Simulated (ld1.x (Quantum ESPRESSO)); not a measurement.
# Pseudopotential generation for europium: PAW, PBE

Task: generate the file, and judge it by its errors in other configurations, its logarithmic derivatives, its ghosts and its cutoff.

The numbers are computed with ld1.x (Quantum ESPRESSO) 7.5 (PBE, scalar-relativistic, spin-unpolarised reference atom).

## (1) Settings

Typed settings, in words:

```
element                 : europium (Eu, Z = 63)
type                    : PAW
frozen core             : [Kr] 4d10
valence charge          : 17
reference configuration : 4f7 5s2 5p6 5d0 6s2 6p0
partial waves           : 5s (bound): rcut 1.75, rcutus 1.85 bohr; 6s (bound): rcut 1.75, rcutus 1.85 bohr; 5p (bound): rcut 2.15, rcutus 2.35 bohr; 6p (bound, empty): rcut 2.15, rcutus 2.35 bohr; 5d (bound, empty): rcut 2.95, rcutus 3.30 bohr; 5d channel at 0.5 Ry: rcut 2.95, rcutus 3.30 bohr; 4f (bound): rcut 1.35, rcutus 1.45 bohr; 4f channel at 1 Ry: rcut 1.35, rcutus 1.45 bohr
local potential         : all-electron potential smoothed inside 1.75 bohr (lloc = -2)
core correction         : Bessel-smoothed model core, default radius (core density twice the valence density)
augmentation charge     : PSQ, inside the norm-conserving radii
```

The outer shells as boxes (Hund's rule for the drawing; the calculation is spin-unpolarised):

```
[Kr] core
4d [↑↓][↑↓][↑↓][↑↓][↑↓]
4f [↑ ][↑ ][↑ ][↑ ][↑ ][↑ ][↑ ]
5s [↑↓]
5p [↑↓][↑↓][↑↓]
5d [  ][  ][  ][  ][  ]
6s [↑↓]
6p [  ][  ][  ]
```

## (2) Generation

Contents of Eu.in:

```
 &input
   title='Eu', zed=63., rel=1, dft='PBE', iswitch=3,
   config='[Xe] 4f7 5d0 6s2 6p0',
   nld=4, rlderiv=3.60, eminld=-5.0, emaxld=5.0, deld=0.02
 /
 &inputp
   pseudotype=3, lpaw=.true., tm=.true., lloc=-2, rcloc=1.75,
   nlcc=.true., new_core_ps=.true.,
   which_augfun='PSQ', rmatch_augfun_nc=.true.,
   file_pseudopw='Eu.UPF', file_wfcaegen='ae.wfc', file_wfcncgen='nc.wfc', file_beta='beta', file_chi='chi', file_wfcusgen='us.wfc'
 /
8
5S  1  0   2.00   0.00  1.75  1.85  0.0
6S  2  0   2.00   0.00  1.75  1.85  0.0
5P  2  1   6.00   0.00  2.15  2.35  0.0
6P  3  1   0.00   0.00  2.15  2.35  0.0
5D  3  2   0.00   0.00  2.95  3.30  0.0
5D  3  2   0.00   0.50  2.95  3.30  0.0
4F  4  3   7.00   0.00  1.35  1.45  0.0
4F  4  3   0.00   1.00  1.35  1.45  0.0
 &test
   configts(1)='4f7 5s2 5p6 5d0 6s2 6p0'
 /
```

Command:

```console
$ ld1.x < Eu.in > Eu.out
```

The output, Eu.out (without the banner and most projector matrices):

```text
     Program LD1 v.7.5
     --------------------------- All-electron run ----------------------------

     Eu
     scalar relativistic calculation

     atomic number is 63.00
     dft =PBE   lsd =0 sic =0 latt =0  beta=0.20 tr2=1.0E-14
     Exchange-correlation= PBE
                           (   1   4   3   4   0   0   0)
     mesh =1261 r(mesh) = 100.16965 a.u. xmin = -7.00 dx = 0.01250
     1 Ry =  13.60569312 eV, c = 137.03599908

     n l     nl                  e(Ry)          e(Ha)          e(eV)
     1 0     1S 1( 2.00)     -3555.2366     -1777.6183    -48371.4578
     2 0     2S 1( 2.00)      -583.8115      -291.9057     -7943.1601
     2 1     2P 1( 6.00)      -520.1192      -260.0596     -7076.5819
     3 0     3S 1( 2.00)      -128.4701       -64.2351     -1747.9252
     3 1     3P 1( 6.00)      -108.6520       -54.3260     -1478.2859
     4 0     4S 1( 2.00)       -25.5039       -12.7520      -346.9986
     4 1     4P 1( 6.00)       -18.9862        -9.4931      -258.3200
     3 2     3D 1(10.00)       -82.1721       -41.0860     -1118.0082
     5 0     5S 1( 2.00)        -3.2828        -1.6414       -44.6643
     5 1     5P 1( 6.00)        -1.7473        -0.8736       -23.7732
     4 2     4D 1(10.00)        -9.9095        -4.9548      -134.8257
     4 3     4F 1( 7.00)        -0.1997        -0.0998        -2.7164
     5 2     5D 1( 0.00)        -0.1144        -0.0572        -1.5568
     6 0     6S 1( 2.00)        -0.2663        -0.1331        -3.6227
     6 1     6P 1( 0.00)        -0.0879        -0.0440        -1.1962

     final scf error:  7.6E-16 reached in  30 iterations

     Etot =  -21688.134433 Ry,  -10844.067217 Ha, -295082.101508 eV

     Ekin =   23237.148930 Ry,   11618.574465 Ha,  316157.517392 eV
     Encl =  -52865.583343 Ry,  -26432.791672 Ha, -719272.903739 eV
     Eh   =    8424.299131 Ry,    4212.149565 Ha,  114618.428746 eV
     Exc  =    -483.999150 Ry,    -241.999575 Ha,   -6585.143907 eV

     normalization and overlap integrals

     s(1S/1S) =  1.000000  <r> =   0.0223  <r2> =    0.0007  r(max) =   0.0142
     s(2S/2S) =  1.000000  <r> =   0.0951  <r2> =    0.0107  r(max) =   0.0806
     s(2P/2P) =  1.000000  <r> =   0.0839  <r2> =    0.0086  r(max) =   0.0652
     s(3S/3S) =  1.000000  <r> =   0.2495  <r2> =    0.0711  r(max) =   0.2275
     s(3P/3P) =  1.000000  <r> =   0.2480  <r2> =    0.0713  r(max) =   0.2247
     s(4S/4S) =  1.000000  <r> =   0.5660  <r2> =    0.3615  r(max) =   0.5256
     s(4P/4P) =  1.000000  <r> =   0.5994  <r2> =    0.4086  r(max) =   0.5526
     s(3D/3D) =  1.000000  <r> =   0.2259  <r2> =    0.0600  r(max) =   0.1839
     s(5S/5S) =  1.000000  <r> =   1.3808  <r2> =    2.1470  r(max) =   1.2298
     s(5P/5P) =  1.000000  <r> =   1.6302  <r2> =    3.0277  r(max) =   1.4111
     s(4D/4D) =  1.000000  <r> =   0.6541  <r2> =    0.4967  r(max) =   0.5737
     s(4F/4F) =  1.000000  <r> =   0.9778  <r2> =    1.3493  r(max) =   0.5956
     s(5D/5D) =  1.000000  <r> =   3.3753  <r2> =   14.4915  r(max) =   2.1584
     s(6S/6S) =  1.000000  <r> =   4.2666  <r2> =   20.7166  r(max) =   3.6034
     s(6P/6P) =  1.000000  <r> =   6.0331  <r2> =   41.9713  r(max) =   4.9252

     ------------------------ End of All-electron run ------------------------

     --------------------- Generating PAW atomic setup --------------------

      Generating local potential from pseudized AE potential:
      Matching radius rcloc =   1.7500
      Enforcing V''(0)=0 (lloc=-2)

      Local pseudo, rcloc= 1.745 Estimated cut-off energy=    10.39 Ry

      Computing core charge for nlcc:

       r > 0.87 : true rho core
      Core charge pseudized with two Bessel functions
      Integrated core pseudo-charge :  25.63
      Wfc-us  5S rcutus= 1.835  Estimated cut-off energy=    15.51 Ry
      Wfc-us  6S rcutus= 1.835  Estimated cut-off energy=    27.93 Ry
      Wfc-us  5P rcutus= 2.356  Estimated cut-off energy=    15.12 Ry
      Wfc-us  6P rcutus= 2.356  Estimated cut-off energy=    26.89 Ry
      Wfc-us  5D rcutus= 3.260  Estimated cut-off energy=    10.69 Ry
      Wfc-us  5D rcutus= 3.260  Estimated cut-off energy=    16.26 Ry
      Wfc-us  4F rcutus= 1.465  Estimated cut-off energy=    73.89 Ry
      Wfc-us  4F rcutus= 1.465  Estimated cut-off energy=   110.46 Ry

     Required augmentation: PSQ   radius:    3.300000

     Q pseudized with Bessel functions
     Expected ecutrho=     359.3666 due to l1=  3   l2=  3

     Estimated PAW energy = -641.978197 Ryd

     The PAW screened D coefficients
     5.19398     1.43164     0.00000     0.00000     0.00000     0.00000
     0.00000     0.00000
     1.43164     0.40229     0.00000     0.00000     0.00000     0.00000
     0.00000     0.00000
     0.00000     0.00000     0.52258     0.30563     0.00000     0.00000
     0.00000     0.00000
     0.00000     0.00000     0.30563     0.07737     0.00000     0.00000
     0.00000     0.00000
     0.00000     0.00000     0.00000     0.00000    -0.01613     0.03646
     0.00000     0.00000
     0.00000     0.00000     0.00000     0.00000     0.03646     0.05357
     0.00000     0.00000
     0.00000     0.00000     0.00000     0.00000     0.00000     0.00000
    -2.87946    -1.69857
     0.00000     0.00000     0.00000     0.00000     0.00000     0.00000
    -1.69857    -1.24486

     The PAW descreened D coefficients (US)
    -0.62001    -0.34933     0.00000     0.00000     0.00000     0.00000
     0.00000     0.00000
    -0.34933    -0.10225     0.00000     0.00000     0.00000     0.00000
     0.00000     0.00000
     0.00000     0.00000     0.48573    -0.02580     0.00000     0.00000
     0.00000     0.00000
     0.00000     0.00000    -0.02580    -0.23661     0.00000     0.00000
     0.00000     0.00000
     0.00000     0.00000     0.00000     0.00000     0.91932     0.75985
     0.00000     0.00000
     0.00000     0.00000     0.00000     0.00000     0.75985     0.55270
     0.00000     0.00000
     0.00000     0.00000     0.00000     0.00000     0.00000     0.00000
     2.65899     1.28187
     0.00000     0.00000     0.00000     0.00000     0.00000     0.00000
     1.28187     0.42152

     ------------------- End of pseudopotential generation -------------------

     [... the all-electron block is printed once more ...]


     Computing logarithmic derivative in   3.58097
     Computing logarithmic derivative in   3.58097
     Computing the partial wave expansion
     R is outside the sphere for l=    0 j= 0.00
     R is outside the sphere for l=    0 j= 0.00
     R is outside the sphere for l=    1 j= 0.00
     R is outside the sphere for l=    1 j= 0.00
     R is outside the sphere for l=    2 j= 0.00
     R is outside the sphere for l=    2 j= 0.00
     R is outside the sphere for l=    3 j= 0.00
     R is outside the sphere for l=    3 j= 0.00

     ---------------------- Testing the pseudopotential ----------------------

     Eu
     scalar relativistic calculation

     atomic number is 63.00   valence charge is 17.00
     dft = SLA  PW   PBX  PBC   lsd =0 sic =0 latt =0  beta=0.20 tr2=1.0E-14
     mesh =1261 r(mesh) = 100.16965 xmin = -7.00 dx = 0.01250

     n l     nl             e AE (Ry)        e PS (Ry)    De AE-PS (Ry)
     4 3     4F   1( 7.00)       -0.19965       -0.19973        0.00008
     1 0     5S   1( 2.00)       -3.28277       -3.28284        0.00008
     2 1     5P   1( 6.00)       -1.74730       -1.74736        0.00007
     3 2     5D   1( 0.00)       -0.11443       -0.11447        0.00004
     2 0     6S   1( 2.00)       -0.26626       -0.26629        0.00003
     3 1     6P   1( 0.00)       -0.08792       -0.08794        0.00003

     eps = 1.1E-15  iter =  9

     Etot =  -21688.134433 Ry,  -10844.067217 Ha, -295082.101508 eV
     Etotps =  -641.978203 Ry,    -320.989101 Ha,   -8734.558421 eV

     Ekin =     369.545926 Ry,     184.772963 Ha,    5027.928467 eV
     Encl =    -704.759457 Ry,    -352.379728 Ha,   -9588.740894 eV
     Ehrt =     177.234388 Ry,      88.617194 Ha,    2411.396696 eV
     Ecxc =    -483.999061 Ry,    -241.999530 Ha,   -6585.142690 eV
     (Ecc =     -90.912206 Ry,     -45.456103 Ha,   -1236.923579 eV)

     ---------------------- End of pseudopotential test ----------------------
```

Run time: 3.7 s. Hardware: 1 thread of Neoverse-N1, shared host. This counts the later configuration tests of the new file too.

All-electron and pseudo partial waves u(r) = r·R(r), from the program's wave files:

| r (bohr) | 5d AE | 5d PS |
| --- | --- | --- |
| 0.165 | 0.1361 | 0.0008 |
| 0.330 | -0.1061 | 0.0063 |
| 0.495 | -0.2229 | 0.0203 |
| 0.660 | -0.1447 | 0.0458 |
| 0.825 | 0.0082 | 0.0837 |
| 0.990 | 0.1627 | 0.1334 |
| 1.155 | 0.2920 | 0.1923 |
| 1.320 | 0.3906 | 0.2569 |
| 1.485 | 0.4608 | 0.3225 |
| 1.650 | 0.5073 | 0.3844 |
| 1.815 | 0.5356 | 0.4385 |
| 1.980 | 0.5500 | 0.4814 |
| 2.145 | 0.5543 | 0.5116 |
| 2.310 | 0.5515 | 0.5287 |
| 2.475 | 0.5439 | 0.5341 |
| 2.640 | 0.5328 | 0.5300 |
| 2.805 | 0.5196 | 0.5195 |
| 2.970 | 0.5051 | 0.5053 |
| 3.135 | 0.4899 | 0.4899 |
| 3.300 | 0.4743 | 0.4743 |
| 3.465 | 0.4586 | 0.4586 |
| 3.630 | 0.4428 | 0.4428 |
| 3.795 | 0.4270 | 0.4270 |
| 3.960 | 0.4111 | 0.4111 |
| 4.125 | 0.3953 | 0.3953 |
| 4.290 | 0.3796 | 0.3796 |

[end of part 1 of 2]
